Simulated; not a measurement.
# Sc2Al: a trial structure relaxed

Aim: relax a trial structure of Sc2Al and see where it ends.

Program: an electronic-structure code. Level of theory: DFT PBE, scalar-relativistic, plane waves, PAW. These are calculated values, not measurements.

### 1 The starting structure

Symmetry: P-3m1, No. 164, trigonal system. Conventional cell: a = 4.627 Å, b = 4.627 Å, c = 2.833 Å, α = 90.00°, β = 90.00°, γ = 120.00°. Sc (site symmetry 3m) has 3 Al at 2.83 Å and 5 Sc at 2.83 Å as nearest neighbours. Around Al (site symmetry -3m) lie 6 Sc at 2.83 Å and 2 Al at 2.83 Å.

As a file:

```
Sc Al
1.0
     4.62681    0.00000    0.00000
    -2.31341    4.00694    0.00000
     0.00000    0.00000    2.83333
Sc Al
2 1
Direct
  0.66667 0.33333 0.16667
  0.33333 0.66667 0.83333
  0.00000 0.00000 0.50000
```


### 2 A first look at the guess

input.yaml reads:

```yaml
crystal:
  lattice:
    - [4.62681076, 0.0, 0.0]
    - [-2.31340538, 4.00693566, 0.0]
    - [0.0, 0.0, 2.83333137]
  atoms:
    - { symbol: Sc, position: [0.66666667, 0.33333333, 0.16666667] }
    - { symbol: Sc, position: [0.33333333, 0.66666667, 0.83333333] }
    - { symbol: Al, position: [0.0, 0.0, 0.5] }
basis:
  ecutwfc: 420
kpoints:
  mp_grid: { grid: [6, 6, 6] }
hamiltonian:
  xc: pbe
scf:
  occupations: { method: gaussian, width: 0.1 }
  lower_state_search: "off"
output:
  forces: true
  stress: true
  eigenvalues: true
```

Launch:

```sh
> dft run input.yaml --threads 1 --pin off --max-ram 2560MiB --backend cpu --events-out ev --progress --plain --runs-dir out
```

Standard output, cut to the lines that bear on the results:

```text
Warning: RAYON_NUM_THREADS=1 ignored (pool sized by the plan → 1); use --threads N
[...]
Pseudopotentials: kind: paw
Pseudopotential: Sc, paw, valence charge 11, recommended cutoff 420 eV (normal), Sc.paw
Pseudopotential: Al, paw, valence charge 3, recommended cutoff 420 eV (normal), Al.paw
Functional definition: PBE
[...]
Crystal: 3 atoms, lattice volume = 52.528 Å³
Basis set: ecut = 420 eV, 987 PW (Γ), exchange–correlation on 64×64×40 points (8 copies of the dense FFT grid, shifted against one another)
Bands: 17, of which v1, the nominal top of the filled ones, is band 13 counted from 1 (12 counted from 0)
Symmetry: 12 space group operations
Space group: P-3m1 (ITA 164), of the structure as read, at distance tolerance 3.7e-5 Å
k-points: 34 of 216
[...]
SCF iter   1: F=—  HF=-4809.213506 eV  |F-HF|=—  |Δ(HF+E_count)|=         —  Δρ=2.88e-3  dr2=7.42e-3  ethr=1.77e-3  ⟨swp⟩=4.7  Hψ=2481  notcnv=0
[...]
SCF iter   6: F=-4809.211742 eV  HF=-4809.211742 eV  |F-HF|=1.16e-10  |Δ(HF+E_count)|=   2.34e-9  Δρ=1.75e-6  dr2=9.99e-10  ethr=2.00e-10  ⟨swp⟩=2.1  Hψ=1824  notcnv=0
[...]
SCF converged after 6 iterations
Free energy (F): -4809.211742 eV
[...]
E sigma→0 (E₀):  -4809.203466 eV
Entropy (-TS):   -0.016552 eV (-5.517 meV/atom)
Fermi energy:    11.763835 eV
[...]
--- Forces (eV/Å), atoms counted from 1 ---
  atom   1  Sc     0.00000000    -0.00000000     0.15225133
  atom   2  Sc    -0.00000000     0.00000000    -0.15225133
  atom   3  Al     0.00000000    -0.00000000     0.00000000
[...]
--- Stress (GPa, compression-positive) ---
       13.372164       0.000000       0.000000
        0.000000      13.372164       0.000000
        0.000000       0.000000      20.378224
  P = ⅓ Tr σ = 15.7075 GPa (157.075 kbar)
--- Band table (eV; the first three rows and the last of 34) ---
  k-point 0: bands = ["-37.4331", "-37.2441", "-16.3305", "-16.3305", "-15.8155", "-15.8155", "-15.6502", "-15.5573", "3.6675", "9.5656", "9.5656", "10.8434", "11.5148", "12.3898", "12.3898", "14.8029", "14.8029"]
[...]
```

Run time: 0.58 s. Hardware: 1 thread of AMD EPYC 9R45 (Zen 5), shared host; peak memory 0.39 GiB.

The probe gives pressure 15.7 GPa, largest force 0.15 eV/Å, gap on this mesh none (metal). A guess like this is first relaxed loosely on the coarse mesh.

### 3 Rough relaxation on the coarse mesh

input.yaml, as its differences from that of step 2:

```diff
@@ -22 +22,6 @@
   eigenvalues: true
+relax:
+  adjacent_minimum: "off"
+  f_tol: 0.04
+  max_steps: 70
+  cell: { stress_tol: 0.4 }
```

Launch:

```sh
> dft run input.yaml --threads 1 --pin off --max-ram 2560MiB --backend cpu --events-out ev --progress --plain --runs-dir out
```

Standard output:

```text
Warning: RAYON_NUM_THREADS=1 ignored (pool sized by the plan → 1); use --threads N
Engine: dft, x86_64-unknown-linux-gnu
[... 4 set-up lines as earlier in the session ...]
  parameter kappa = 0.804
  parameter beta = 0.06672455060314922
  exchange = pbe_x(kappa = kappa, mu = beta*pi^2/3)
  correlation = pbe_c(beta = beta)
Crystal: 3 atoms, lattice volume = 52.528 Å³
Basis set: ecut = 420 eV, 987 PW (Γ), exchange–correlation on 64×64×40 points (8 copies of the dense FFT grid, shifted against one another)
Bands: 17, of which v1, the nominal top of the filled ones, is band 13 counted from 1 (12 counted from 0)
[... 2 set-up lines as earlier in the session ...]
k-points: 34 of 216
Non-local potential: Sc, projectors of the file, l = 0: 3, l = 1: 2, l = 2: 3, l = 3: 1
Non-local potential: Al, projectors of the file, l = 0: 2, l = 1: 2, l = 2: 1
PAW form: soft (Blöchl's): semilocal exchange-correlation on the pseudo side does not see the compensation charge
PAW one-centre angular grid: Sc, 590 points (default); XC on 64 Gauss nodes
PAW one-centre angular grid: Al, 110 points (default); XC on 64 Gauss nodes
Initial density: superposition of atomic densities (neutral atoms: chi_scale 0, normalization atom), corrected by the library's trained network
Initial wavefunctions: pseudopotential atomic-orbital guess
Functional: x = pbe(κ = 0.804, μ = 0.2195149727645171), c = pbe(β = 0.06672455060314922)
SCF iter   1: F=—  HF=-4809.213506 eV  |F-HF|=—  |Δ(HF+E_count)|=         —  Δρ=2.88e-3  dr2=7.42e-3  ethr=1.77e-3  ⟨swp⟩=4.7  Hψ=2481  notcnv=0
preconditioner: auto → none  [metal: Δε(μ)=0.023 eV  Ē_g=3.933 eV  σ=0.100 eV  W_gap=0.13  n_scr=8 (ndim 8)  ℏωp=15.4 eV  f_vac=0.000  D(μ)=3.24/eV (n_scr^D=32)  sad-step TF]
SCF iter   2: F=—  HF=-4809.212440 eV  |F-HF|=—  |Δ(HF+E_count)|=   1.07e-3  Δρ=1.81e-3  dr2=3.34e-3  ethr=2.97e-5  ⟨swp⟩=1.1  Hψ=852  notcnv=0
SCF iter   3: F=—  HF=-4809.211748 eV  |F-HF|=—  |Δ(HF+E_count)|=   6.92e-4  Δρ=2.46e-4  dr2=3.23e-5  ethr=1.34e-5  ⟨swp⟩=2.0  Hψ=730  notcnv=0
SCF iter   4: F=—  HF=-4809.211742 eV  |F-HF|=—  |Δ(HF+E_count)|=   6.21e-6  Δρ=4.22e-5  dr2=5.27e-7  ethr=1.29e-7  ⟨swp⟩=2.0  Hψ=926  notcnv=0
iter 5 did not close the SCF: its close was put off for the readings that it lacked (scf_convergence_deferred on its scf_iter line)
SCF iter   5: F=-4809.211742 eV  HF=-4809.211742 eV  |F-HF|=1.72e-8  |Δ(HF+E_count)|=   6.46e-8  Δρ=1.10e-5  dr2=4.98e-8  ethr=2.11e-9  ⟨swp⟩=2.0  Hψ=930  notcnv=0
SCF iter   6: F=-4809.211742 eV  HF=-4809.211742 eV  |F-HF|=1.16e-10  |Δ(HF+E_count)|=   2.35e-9  Δρ=1.75e-6  dr2=9.99e-10  ethr=1.99e-10  ⟨swp⟩=2.1  Hψ=1824  notcnv=0
SCF 1 converged in 6 iterations: F = -4809.211742 eV  dr2 = 9.99e-10
relax step   1: F+E_penalty+E_count = -4809.21174197 eV  Δ(F+E_penalty+E_count) = +0.000e0 eV  max|allowed force component| = 1.523e-1 eV/Å  Δτ_max = 0.0000 Å  P = +15.708 GPa  Ω = 52.528 Å³  (6 SCF iters, dr2 threshold 1.00e-7 eV, accepted)
Crystal: 3 atoms, lattice volume = 58.546 Å³
Basis set: ecut = 420 eV, 1131 PW (Γ), exchange–correlation on 64×64×40 points (8 copies of the dense FFT grid, shifted against one another)
Initial density: handed on by an earlier stage of this run
Initial wavefunctions: those handed on with the density
iter 1 solved again at ethr=4.82e-5 eV; its pass at ethr=3.10e-3 eV (dr2=1.21e-2 eV) is discarded
SCF iter   1: F=—  HF=-4809.624507 eV  |F-HF|=—  |Δ(HF+E_count)|=         —  Δρ=3.66e-3  dr2=1.21e-2  ethr=4.82e-5  ⟨swp⟩=1.0  Hψ=4244  notcnv=0
preconditioner: auto → none  [metal: Δε(μ)=0.012 eV  Ē_g=3.683 eV  σ=0.100 eV  W_gap=0.07  n_scr=8 (ndim 8)  ℏωp=14.6 eV  f_vac=0.000  D(μ)=4.24/eV (n_scr^D=44)]
SCF iter   2: F=—  HF=-4809.621993 eV  |F-HF|=—  |Δ(HF+E_count)|=   2.51e-3  Δρ=1.40e-3  dr2=8.21e-4  ethr=4.82e-5  ⟨swp⟩=2.0  Hψ=736  notcnv=0
SCF iter   3: F=—  HF=-4809.622042 eV  |F-HF|=—  |Δ(HF+E_count)|=   4.91e-5  Δρ=6.58e-4  dr2=1.81e-4  ethr=3.28e-6  ⟨swp⟩=2.0  Hψ=701  notcnv=0
SCF iter   4: F=—  HF=-4809.622038 eV  |F-HF|=—  |Δ(HF+E_count)|=   3.93e-6  Δρ=5.48e-5  dr2=1.29e-6  ethr=7.23e-7  ⟨swp⟩=2.0  Hψ=732  notcnv=0
iter 5 did not close the SCF: its close was put off for the readings that it lacked (scf_convergence_deferred on its scf_iter line)
SCF iter   5: F=-4809.622038 eV  HF=-4809.622038 eV  |F-HF|=1.08e-8  |Δ(HF+E_count)|=   1.40e-7  Δρ=1.24e-5  dr2=6.16e-8  ethr=5.17e-9  ⟨swp⟩=2.0  Hψ=964  notcnv=0
SCF iter   6: F=-4809.622038 eV  HF=-4809.622038 eV  |F-HF|=2.69e-9  |Δ(HF+E_count)|=   3.50e-9  Δρ=3.36e-6  dr2=3.79e-9  ethr=2.46e-10  ⟨swp⟩=2.1  Hψ=1817  notcnv=0
SCF 2 converged in 6 iterations: F = -4809.622038 eV  dr2 = 3.79e-9
relax step   2: F+E_penalty+E_count = -4809.62203798 eV  Δ(F+E_penalty+E_count) = -4.103e-1 eV  max|allowed force component| = 2.675e-1 eV/Å  Δτ_max = 0.0177 Å  P = +5.302 GPa  Ω = 58.546 Å³  energy of the carried Pulay correction = -1.615e-3 eV  (6 SCF iters, dr2 threshold 3.00e-7 eV, accepted)
Crystal: 3 atoms, lattice volume = 62.515 Å³
Basis set: ecut = 420 eV, 1211 PW (Γ), exchange–correlation on 64×64×40 points (8 copies of the dense FFT grid, shifted against one another)
iter 1 solved again at ethr=4.89e-5 eV; its pass at ethr=3.10e-3 eV (dr2=1.22e-2 eV) is discarded
SCF iter   1: F=—  HF=-4809.777201 eV  |F-HF|=—  |Δ(HF+E_count)|=         —  Δρ=4.25e-3  dr2=1.24e-2  ethr=4.89e-5  ⟨swp⟩=1.0  Hψ=4045  notcnv=0
preconditioner: auto → none  [metal: Δε(μ)=0.026 eV  Ē_g=3.544 eV  σ=0.100 eV  W_gap=0.14  n_scr=8 (ndim 8)  ℏωp=14.1 eV  f_vac=0.000  D(μ)=3.37/eV (n_scr^D=32)]
SCF iter   2: F=—  HF=-4809.775044 eV  |F-HF|=—  |Δ(HF+E_count)|=   2.16e-3  Δρ=1.68e-3  dr2=1.27e-3  ethr=4.89e-5  ⟨swp⟩=2.3  Hψ=818  notcnv=0
SCF iter   3: F=—  HF=-4809.775209 eV  |F-HF|=—  |Δ(HF+E_count)|=   1.64e-4  Δρ=6.32e-4  dr2=2.07e-4  ethr=5.09e-6  ⟨swp⟩=2.1  Hψ=675  notcnv=0
SCF iter   4: F=—  HF=-4809.775358 eV  |F-HF|=—  |Δ(HF+E_count)|=   1.50e-4  Δρ=8.78e-5  dr2=4.03e-6  ethr=8.29e-7  ⟨swp⟩=2.0  Hψ=736  notcnv=0
iter 5 did not close the SCF: its close was put off for the readings that it lacked (scf_convergence_deferred on its scf_iter line)
SCF iter   5: F=-4809.775359 eV  HF=-4809.775359 eV  |F-HF|=2.32e-8  |Δ(HF+E_count)|=   3.95e-7  Δρ=2.37e-5  dr2=2.16e-7  ethr=1.61e-8  ⟨swp⟩=2.0  Hψ=906  notcnv=0
SCF iter   6: F=-4809.775359 eV  HF=-4809.775359 eV  |F-HF|=2.71e-9  |Δ(HF+E_count)|=   6.06e-8  Δρ=4.08e-6  dr2=4.80e-9  ethr=8.65e-10  ⟨swp⟩=2.1  Hψ=1974  notcnv=0
SCF 3 converged in 6 iterations: F = -4809.775359 eV  dr2 = 4.80e-9
relax step   3: F+E_penalty+E_count = -4809.77535868 eV  Δ(F+E_penalty+E_count) = -1.533e-1 eV  max|allowed force component| = 8.562e-2 eV/Å  Δτ_max = 0.0801 Å  P = +1.209 GPa  Ω = 62.515 Å³  energy of the carried Pulay correction = -2.588e-3 eV  (6 SCF iters, dr2 threshold 3.00e-7 eV, accepted)
Crystal: 3 atoms, lattice volume = 64.271 Å³
Basis set: ecut = 420 eV, 1247 PW (Γ), exchange–correlation on 64×64×40 points (8 copies of the dense FFT grid, shifted against one another)
iter 1 solved again at ethr=2.09e-5 eV; its pass at ethr=3.10e-3 eV (dr2=5.23e-3 eV) is discarded
SCF iter   1: F=—  HF=-4809.804135 eV  |F-HF|=—  |Δ(HF+E_count)|=         —  Δρ=2.81e-3  dr2=5.32e-3  ethr=2.09e-5  ⟨swp⟩=1.1  Hψ=4056  notcnv=0
preconditioner: auto → none  [metal: Δε(μ)=0.096 eV  Ē_g=3.475 eV  σ=0.100 eV  W_gap=0.47  n_scr=8 (ndim 8)  ℏωp=13.9 eV  f_vac=0.000  D(μ)=2.86/eV (n_scr^D=26)]
SCF iter   2: F=—  HF=-4809.803091 eV  |F-HF|=—  |Δ(HF+E_count)|=   1.04e-3  Δρ=1.10e-3  dr2=4.86e-4  ethr=2.09e-5  ⟨swp⟩=2.0  Hψ=733  notcnv=0
SCF iter   3: F=—  HF=-4809.803123 eV  |F-HF|=—  |Δ(HF+E_count)|=   3.27e-5  Δρ=4.25e-4  dr2=7.35e-5  ethr=1.94e-6  ⟨swp⟩=2.1  Hψ=680  notcnv=0
SCF iter   4: F=—  HF=-4809.803037 eV  |F-HF|=—  |Δ(HF+E_count)|=   8.67e-5  Δρ=6.29e-5  dr2=1.43e-6  ethr=2.94e-7  ⟨swp⟩=2.0  Hψ=715  notcnv=0
iter 5 did not close the SCF: its close was put off for the readings that it lacked (scf_convergence_deferred on its scf_iter line)
SCF iter   5: F=-4809.803037 eV  HF=-4809.803037 eV  |F-HF|=5.34e-8  |Δ(HF+E_count)|=   5.60e-7  Δρ=1.26e-5  dr2=8.52e-8  ethr=5.73e-9  ⟨swp⟩=2.1  Hψ=900  notcnv=0
SCF iter   6: F=-4809.803037 eV  HF=-4809.803037 eV  |F-HF|=4.24e-10  |Δ(HF+E_count)|=   2.15e-8  Δρ=2.52e-6  dr2=1.61e-9  ethr=3.41e-10  ⟨swp⟩=2.1  Hψ=1853  notcnv=0
SCF 4 converged in 6 iterations: F = -4809.803037 eV  dr2 = 1.61e-9
relax step   4: F+E_penalty+E_count = -4809.80303715 eV  Δ(F+E_penalty+E_count) = -2.768e-2 eV  max|allowed force component| = 4.381e-2 eV/Å  Δτ_max = 0.0352 Å  P = +0.021 GPa  Ω = 64.271 Å³  energy of the carried Pulay correction = -2.998e-3 eV  (6 SCF iters, dr2 threshold 3.00e-7 eV, accepted)
Crystal: 3 atoms, lattice volume = 64.148 Å³
iter 1 solved again at ethr=4.24e-7 eV; its pass at ethr=3.10e-3 eV (dr2=1.06e-4 eV) is discarded
SCF iter   1: F=—  HF=-4809.803420 eV  |F-HF|=—  |Δ(HF+E_count)|=         —  Δρ=4.49e-4  dr2=1.14e-4  ethr=4.24e-7  ⟨swp⟩=2.0  Hψ=3754  notcnv=0
preconditioner: auto → none  [metal: Δε(μ)=0.096 eV  Ē_g=3.458 eV  σ=0.100 eV  W_gap=0.47  n_scr=8 (ndim 8)  ℏωp=13.9 eV  f_vac=0.000  D(μ)=2.91/eV (n_scr^D=26)]
SCF iter   2: F=—  HF=-4809.803418 eV  |F-HF|=—  |Δ(HF+E_count)|=   1.85e-6  Δρ=1.92e-4  dr2=1.60e-5  ethr=4.24e-7  ⟨swp⟩=2.1  Hψ=726  notcnv=0
SCF iter   3: F=—  HF=-4809.803418 eV  |F-HF|=—  |Δ(HF+E_count)|=   1.75e-7  Δρ=4.87e-5  dr2=1.68e-6  ethr=6.40e-8  ⟨swp⟩=2.1  Hψ=691  notcnv=0
iter 4 did not close the SCF: its close was put off for the readings that it lacked (scf_convergence_deferred on its scf_iter line)
SCF iter   4: F=-4809.803418 eV  HF=-4809.803418 eV  |F-HF|=3.67e-9  |Δ(HF+E_count)|=   1.37e-7  Δρ=1.09e-5  dr2=4.71e-8  ethr=6.72e-9  ⟨swp⟩=2.0  Hψ=745  notcnv=0
iter 5 did not close the SCF: its close was put off for the readings that it lacked (scf_convergence_deferred on its scf_iter line)
SCF iter   5: F=-4809.803418 eV  HF=-4809.803418 eV  |F-HF|=1.01e-9  |Δ(HF+E_count)|=   1.19e-8  Δρ=2.16e-6  dr2=2.38e-9  ethr=1.88e-10  ⟨swp⟩=2.6  Hψ=918  notcnv=0
SCF iter   6: F=-4809.803418 eV  HF=-4809.803418 eV  |F-HF|=2.91e-11  |Δ(HF+E_count)|=  1.46e-10  Δρ=4.69e-7  dr2=6.37e-11  ethr=9.51e-12  ⟨swp⟩=1.0  Hψ=1621  notcnv=0
SCF 5 converged in 6 iterations: F = -4809.803418 eV  dr2 = 6.37e-11
relax step   5: F+E_penalty+E_count = -4809.80341814 eV  Δ(F+E_penalty+E_count) = -3.810e-4 eV  max|allowed force component| = 2.628e-2 eV/Å  Δτ_max = 0.0107 Å  P = +0.006 GPa  Ω = 64.148 Å³  energy of the carried Pulay correction = -2.970e-3 eV  (6 SCF iters, dr2 threshold 1.20e-7 eV, accepted)
Basis set: ecut = 420 eV, 1247 PW (Γ), exchange–correlation on 72×72×48 points (8 copies of the dense FFT grid, shifted against one another)
Initial wavefunctions: pseudopotential atomic-orbital guess (no wavefunctions were taken with the density)
iter 1 solved again at ethr=2.40e-8 eV; its pass at ethr=3.10e-3 eV (dr2=6.01e-6 eV) is discarded
SCF iter   1: F=—  HF=-4809.809814 eV  |F-HF|=—  |Δ(HF+E_count)|=         —  Δρ=2.47e-4  dr2=6.69e-6  ethr=2.40e-8  ⟨swp⟩=2.9  Hψ=4010  notcnv=0
preconditioner: auto → none  [metal: Δε(μ)=0.096 eV  Ē_g=3.459 eV  σ=0.100 eV  W_gap=0.47  n_scr=8 (ndim 8)  ℏωp=13.9 eV  f_vac=0.000  D(μ)=2.91/eV (n_scr^D=26)]
SCF iter   2: F=—  HF=-4809.809831 eV  |F-HF|=—  |Δ(HF+E_count)|=   1.72e-5  Δρ=1.22e-4  dr2=1.24e-6  ethr=2.40e-8  ⟨swp⟩=2.0  Hψ=728  notcnv=0
SCF iter   3: F=—  HF=-4809.809837 eV  |F-HF|=—  |Δ(HF+E_count)|=   5.96e-6  Δρ=3.80e-5  dr2=1.42e-7  ethr=4.94e-9  ⟨swp⟩=2.0  Hψ=730  notcnv=0
iter 4 did not close the SCF: its close was put off for the readings that it lacked (scf_convergence_deferred on its scf_iter line)
SCF iter   4: F=-4809.809838 eV  HF=-4809.809838 eV  |F-HF|=2.80e-9  |Δ(HF+E_count)|=   6.72e-7  Δρ=2.71e-6  dr2=1.31e-9  ethr=5.69e-10  ⟨swp⟩=2.3  Hψ=825  notcnv=0
iter 5 did not close the SCF: its close was put off for the readings that it lacked (scf_convergence_deferred on its scf_iter line)
SCF iter   5: F=-4809.809838 eV  HF=-4809.809838 eV  |F-HF|=5.46e-12  |Δ(HF+E_count)|=   2.89e-9  Δρ=4.31e-7  dr2=8.39e-11  ethr=5.22e-12  ⟨swp⟩=2.2  Hψ=1010  notcnv=0
SCF iter   6: F=-4809.809838 eV  HF=-4809.809838 eV  |F-HF|=9.09e-13  |Δ(HF+E_count)|=  2.73e-11  Δρ=5.72e-8  dr2=1.31e-12  ethr=1.00e-12  ⟨swp⟩=1.9  Hψ=1669  notcnv=0
SCF 6 converged in 6 iterations: F = -4809.809838 eV  dr2 = 1.31e-12
relax step   6: F+E_penalty+E_count = -4809.80983783 eV  Δ(F+E_penalty+E_count) = -6.420e-3 eV  max|allowed force component| = 2.634e-2 eV/Å  Δτ_max = 0.0000 Å  P = +0.114 GPa  Ω = 64.148 Å³  stress off target by 1.18e-1 GPa  SCF on the basis re-selected at this cell (its energy is not comparable with the rows above)  (6 SCF iters)
basis re-selected at this cell: Δ(F+E_penalty+E_count) = -6.420e-3 eV, ΔP = +0.108 GPa vs the last step (what re-selecting the basis moved, of the pressure what is left beyond the Pulay correction that the steps carried, after the strain that the cell walked since its last selection, with what the two solves' SCF thresholds leave and, on support functions, any second-order correction that the steps lacked; it is no measure of the basis error at this ecutwfc). The dense FFT grid was sized anew with the basis: this SCF ran on 36×36×24 points, the steps before it on 32×32×20, so part of this shift can come from that change (see relax.cell in the input reference). This SCF's stress stands 1.18e-1 GPa from its target on what of the cell is left free (relax.cell.stress_tol is 4.00e-1 GPa) and its largest allowed force component is 2.63e-2 eV/Å (relax.f_tol is 4.00e-2 eV/Å): within both
SCF converged after 6 iterations
Free energy (F): -4809.809838 eV
Harris-Foulkes:  -4809.809838 eV  (|F-HF|=9.09e-13)
Internal energy: -4809.795291 eV  (E = F + TS)
E sigma→0 (E₀):  -4809.802564 eV
Entropy (-TS):   -0.014547 eV (-4.849 meV/atom)
Fermi energy:    9.093841 eV
--- Per-component energies (eV) ---
  E_band       = -327.233996
  E_kinetic    = 544.153770
  E_local      = -1840.522693  (includes V_loc(G=0)·N_el)
  E_nonlocal   = 176.733841
  E_hartree    = 657.734202
  E_xc         = -248.215616
  E_vxc        = -287.031265  (∫ρ·V_xc dr)
  E_paw        = -2378.535990  (= ΣΔE_a)
  E_vpaw       = -236.036058  (= ΣTr[D̂ρ^β])
  E_aug_tail   = 0.000018  (compensation charges beyond the density's cutoff)
  E_ewald      = -1721.142824
  E_smearing   = -0.014547  (= −TS)
  E_closure    = 0.000000  (closes the sum)
  Σ components = -4809.809838   (vs F -4809.809838, Δ=0.00e0)
--- Forces (eV/Å), atoms counted from 1 ---
  atom   1  Sc     0.00000000     0.00000000     0.02633661
  atom   2  Sc    -0.00000000    -0.00000000    -0.02633661
  atom   3  Al     0.00000000    -0.00000000     0.00000000
  max |Σ_I F_I| component: 3.47e-18 eV/Å
--- Stress (GPa, compression-positive) ---
        0.111921      -0.000000      -0.000000
        0.000000       0.111921      -0.000000
       -0.000000      -0.000000       0.118486
  P = ⅓ Tr σ = 0.1141 GPa (1.141 kbar)
--- Band table (eV; the first three rows and the last of 34) ---
  k-point 0: bands = ["-40.3719", "-40.2897", "-19.1208", "-19.1208", "-18.8735", "-18.8727", "-18.8727", "-18.7572", "1.9149", "7.5912", "7.5912", "8.3232", "9.5328", "9.8812", "9.8812", "11.2192", "11.2192"]
  k-point 1: bands = ["-40.3619", "-40.2882", "-19.1012", "-19.1012", "-18.9255", "-18.8793", "-18.8793", "-18.8256", "2.3371", "7.7078", "7.7078", "8.4424", "9.4856", "9.4856", "10.1324", "11.0862", "11.0862"]
  k-point 2: bands = ["-40.3396", "-40.2875", "-19.0553", "-19.0553", "-19.0230", "-18.9657", "-18.8990", "-18.8990", "3.5346", "7.5590", "7.9519", "7.9519", "8.8019", "8.8019", "11.1808", "11.1808", "11.7968"]
  k-point 33: bands = ["-40.3076", "-40.3076", "-19.1473", "-19.1473", "-19.0449", "-18.9039", "-18.8764", "-18.8764", "5.7220", "6.9424", "7.5414", "7.5414", "9.3037", "9.3037", "9.9483", "10.3653", "11.2562"]
--- Relaxed structure (5 steps of the walk, 5 accepted, 1 SCFs on fresh bases) ---
  F+E_penalty+E_count = -4809.80983783 eV   max|allowed force component| = 2.634e-2 eV/Å   (the final SCF, on the basis selected at the relaxed cell)
  cell:  # Å, volume = 64.1483 Å³
    - [4.794016541241233, 1.1995242616659025e-33, 5.946896852699293e-17]
    - [-2.3970082706206166, 4.151740110877716, -2.973448426349646e-17]
    - [3.641715703084293e-17, 9.713657164243134e-34, 3.2229640443696628]
  atoms:
    - { symbol: Sc, position: [0.6666666666666667, 0.33333333333333337, 0.20982969195881293] }
    - { symbol: Sc, position: [0.33333333333333337, 0.6666666666666667, 0.790170308041187] }
    - { symbol: Al, position: [0.0, 2.1362181406439475e-35, 0.5000000000000001] }
```

Wall time 4 s (1 thread of AMD EPYC 9R45 (Zen 5), shared host); peak memory 0.42 GiB.

The steps of the relaxation:

```csv
step,energy from step 1 (eV/cell),largest force component (eV/Å),pressure (GPa),volume (Å³)
1,0.0000,0.1523,15.71,52.53
2,-0.4103,0.2675,5.30,58.55
3,-0.5636,0.0856,1.21,62.52
4,-0.5913,0.0438,0.02,64.27
5,-0.5917,0.0263,0.01,64.15
6,-0.5981,0.0263,0.11,64.15
```

Step 1 is the start. Step 6 repeats the geometry before it on a plane-wave basis chosen anew for that cell, so its energy need not be comparable with the rows above.

|  | before | after | change |
| --- | --- | --- | --- |
| a (Å) | 4.627 | 4.794 | +3.6 % |
| b (Å) | 4.627 | 4.794 | +3.6 % |
| c (Å) | 2.833 | 3.223 | +13.8 % |
| volume (Å³/atom) | 17.51 | 21.38 | +22.1 % |
| shortest distance (Å) | 2.833 | 2.922 | +3.1 % |
| space group (0.01 Å) | P-3m1 | P-3m1 | same |

Forces and stress were held to the start's 12 operations: a distortion of lower symmetry was not tested.

(Part 1 of 2 ends here.)
